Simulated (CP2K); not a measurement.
**C4H8Si (SMILES CC=C1C[SiH2]1) at GFN0-xTB**

What is the energy difference between two shapes of C4H8Si at GFN0-xTB? 

The results are computed with CP2K 2026.2.

3 further runs of the same task are left out: 3 set aside as unsound or not needed.

### Step 1. The molecule

The species is C4H8Si (13 atoms), meant as a singlet with charge 0. As SMILES, `CC=C1C[SiH2]1`. Geometry: a rough force-field guess.

Bond lengths: C1–C2 1.444 Å, C2–C3 1.317 Å, C3–C4 1.416 Å, C3–Si5 1.750 Å, C1–H6 1.166 Å, C1–H7 1.099 Å, C1–H8 1.046 Å, C2–H9 1.134 Å, C4–H10 1.040 Å, C4–H11 1.065 Å, Si5–H12 1.474 Å, Si5–H13 1.483 Å. Some angles: C1–C2–C3 123.0°, C2–C3–C4 136.4°, C2–C3–Si5 134.4°, C4–C3–Si5 89.2°, C1–C2–H9 115.9°, C3–C2–H9 121.1°, C2–C1–H6 109.4°, C2–C1–H7 114.3°, C2–C1–H8 112.8°, C3–C4–H10 118.5°. A long bond or contact: C4–Si5 2.236 Å.

### Step 2. A single-point energy at GFN0-xTB

The input, qs.inp:

```
&global
  project qs
  run_type ENERGY
  print_level MEDIUM
&end global

&force_eval
  method QUICKSTEP
  &dft
    &qs
      method XTB
      eps_default 1.0E-10
      &xtb
        gfn_type 0
        check_atomic_charges F
      &end xtb
    &end qs
    &poisson
      periodic NONE
      poisson_solver ANALYTIC
    &end poisson
    &scf
      scf_guess ATOMIC
      eps_scf 1.0E-06
      max_scf 150
      added_mos 4
      &diagonalization
        algorithm STANDARD
      &end diagonalization
      &mixing
        method DIRECT_P_MIXING
        alpha 0.4
      &end mixing
      &smear ON
        method FERMI_DIRAC
        electronic_temperature [K] 300
      &end smear
    &end scf
    # extra output
    &print
      &moments
        periodic F
        reference COM
        max_moment 1
      &end moments
      &mo ON
        energies T
        occupation_numbers T
        ndigits 6
        &each
          qs_scf 0
        &end each
        add_last NUMERIC
      &end mo
      &hirshfeld OFF
      &end hirshfeld
    &end print
  &end dft
  # structure
  &subsys
    # box in angstrom
    &cell
      abc 21.5 18.5 19.8
      periodic NONE
    &end cell
    &coord
      UNIT bohr
      C     -3.8393566     0.1116828     0.6757661
      C     -1.2999426     0.2142949     1.6690061
      C      0.7247100    -0.0058582     0.2384834
      C      1.2311566    -0.2932855    -2.3725511
      Si     3.9773066    -0.0648176     0.8297787
      H     -4.8813516     1.9998972     1.1294893
      H     -3.9438584    -0.0268341    -1.3931061
      H     -4.9225476    -1.3267767     1.4917498
      H     -1.1330798     0.4746992     3.7894678
      H      1.7684057     1.2910609    -3.4045306
      H      1.6268652    -2.1563665    -3.0237508
      H      5.3503816    -2.4649588     0.4879273
      H      5.3798613     2.1814998    -0.0893840
    &end coord
    &topology
      &center_coordinates
      &end center_coordinates
    &end topology
  &end subsys
&end force_eval
```

The run is started by

```bash
$ OMP_NUM_THREADS=1 cp2k.psmp qs.inp > qs.out
```

The log of the run:

```text
CP2K| version string:                                       CP2K version 2026.2
[...]
 GLOBAL| Method name                                                        CP2K
[...]
 GLOBAL| Run type                                                         ENERGY
[...]
                             - Atoms:                                         13
[...]
                             - Spherical basis functions:                     41
[...]
 Number of electrons:                                                         28
[...]
  Fermi energy:                                                -0.32534852201513
[...]
 TB_DIPOLE| Moment [Debye]          2.07470525       0.23892133       5.02140670
 TB_DIPOLE| Derivative [a.u.]       0.00000000       0.00000000       0.00000000
[...]
 ENERGY| Total FORCE_EVAL ( QS ) energy [hartree]            -14.582174195002178
[...]
```

Run time: 0.89 s. Hardware: 1 thread of Intel Xeon 6975P-C (Granite Rapids), shared host; peak memory 0.18 GiB.

### Step 3. The distorted shape, same level

The input, qs.inp:

```
&GLOBAL
  PROJECT qs
  RUN_TYPE ENERGY
  PRINT_LEVEL MEDIUM
&END GLOBAL

&FORCE_EVAL
  METHOD QS
  &DFT
    ! Quickstep
    &QS
      METHOD XTB
      EPS_DEFAULT 1.0E-10
      &XTB
        GFN_TYPE 0
        CHECK_ATOMIC_CHARGES F
      &END XTB
    &END QS
    &POISSON
      PERIODIC NONE
      POISSON_SOLVER ANALYTIC
    &END POISSON
    &SCF
      SCF_GUESS ATOMIC
      EPS_SCF 1.0E-06
      MAX_SCF 150
      ADDED_MOS 4
      &DIAGONALIZATION
        ALGORITHM STANDARD
      &END DIAGONALIZATION
      &MIXING
        METHOD DIRECT_P_MIXING
        ALPHA 0.4
      &END MIXING
      &SMEAR ON
        METHOD FERMI_DIRAC
        ELECTRONIC_TEMPERATURE [K] 300
      &END SMEAR
    &END SCF
    &PRINT
      &MOMENTS
        PERIODIC F
        REFERENCE COM
        MAX_MOMENT 1
      &END MOMENTS
      &MO ON
        ENERGIES T
        OCCUPATION_NUMBERS T
        NDIGITS 6
        &EACH
          QS_SCF 0
        &END EACH
        ADD_LAST NUMERIC
      &END MO
      &HIRSHFELD OFF
      &END HIRSHFELD
    &END PRINT
  &END DFT
  ! structure
  &SUBSYS
    ! vacuum box
    &CELL
      ABC 21.5 18.5 19.8
      PERIODIC NONE
    &END CELL
    &COORD
      UNIT bohr
      C     -3.6803512     0.0844972     0.6446139
      C     -1.2758410     0.1706668     1.7185226
      C      0.6578250    -0.2174527     0.1059551
      C      1.0950982    -0.3480365    -2.3120629
      Si     3.9200025    -0.1687431     0.6695470
      H     -4.9703463     2.0545915     1.2470567
      H     -3.9219319    -0.0398222    -1.4103782
      H     -4.8763306    -1.3634109     1.3799687
      H     -1.2505225     0.4743231     3.7984345
      H      1.8128540     1.2156022    -3.3077672
      H      1.6336550    -2.1844762    -2.9412491
      H      5.2932552    -2.5628844     0.4476988
      H      5.4312146     2.2535929    -0.0190465
    &END COORD
    &TOPOLOGY
      &CENTER_COORDINATES
      &END CENTER_COORDINATES
    &END TOPOLOGY
  &END SUBSYS
&END FORCE_EVAL
```

The run is started by

```bash
$ OMP_NUM_THREADS=1 cp2k.psmp -i qs.inp -o qs.out
```

The log of the run:

```text
CP2K| version string:                                       CP2K version 2026.2
[...]
 GLOBAL| Method name                                                        CP2K
[...]
 GLOBAL| Run type                                                         ENERGY
[...]
                             - Atoms:                                         13
[...]
                             - Spherical basis functions:                     41
[...]
 Number of electrons:                                                         28
[...]
  Fermi energy:                                                -0.31540207276587
[...]
 TB_DIPOLE| Moment [Debye]          1.14269520      -0.30928586       3.22785249
 TB_DIPOLE| Derivative [a.u.]       0.00000000       0.00000000       0.00000000
[...]
 ENERGY| Total FORCE_EVAL ( QS ) energy [hartree]            -14.535706954689653
[...]
```

Run time: 0.91 s. Hardware: 1 thread of Intel Xeon 6975P-C (Granite Rapids), shared host; peak memory 0.19 GiB.

### Step 4. Outcome

Level: GFN0-xTB.

```
                                                  quantity          value
                                 first shape: total energy   -14.58217 Eh
    first shape: dipole moment (from atomic charges alone)         5.44 D
                                  first shape: HOMO energy       -9.74 eV
                                  first shape: LUMO energy       -7.98 eV
                                first shape: HOMO–LUMO gap        1.77 eV
                            first shape: dispersion energy  -10.10 kJ/mol
                             distorted shape: total energy   -14.53571 Eh
distorted shape: dipole moment (from atomic charges alone)         3.44 D
                              distorted shape: HOMO energy       -9.43 eV
                              distorted shape: LUMO energy       -7.74 eV
                            distorted shape: HOMO–LUMO gap        1.69 eV
                        distorted shape: dispersion energy  -10.18 kJ/mol
                    energy change with the atoms displaced       1.264 eV
```

What this shows: With the atoms displaced the energy rises by 1.26 eV (122 kJ/mol). The first shape isn't relaxed at this level, so the change isn't measured from a minimum. The dipole (first shape) comes from point charges on the atoms alone, without atomic dipoles, so it is partial. The dipole (distorted shape) comes from point charges on the atoms alone, without atomic dipoles, so it is partial.
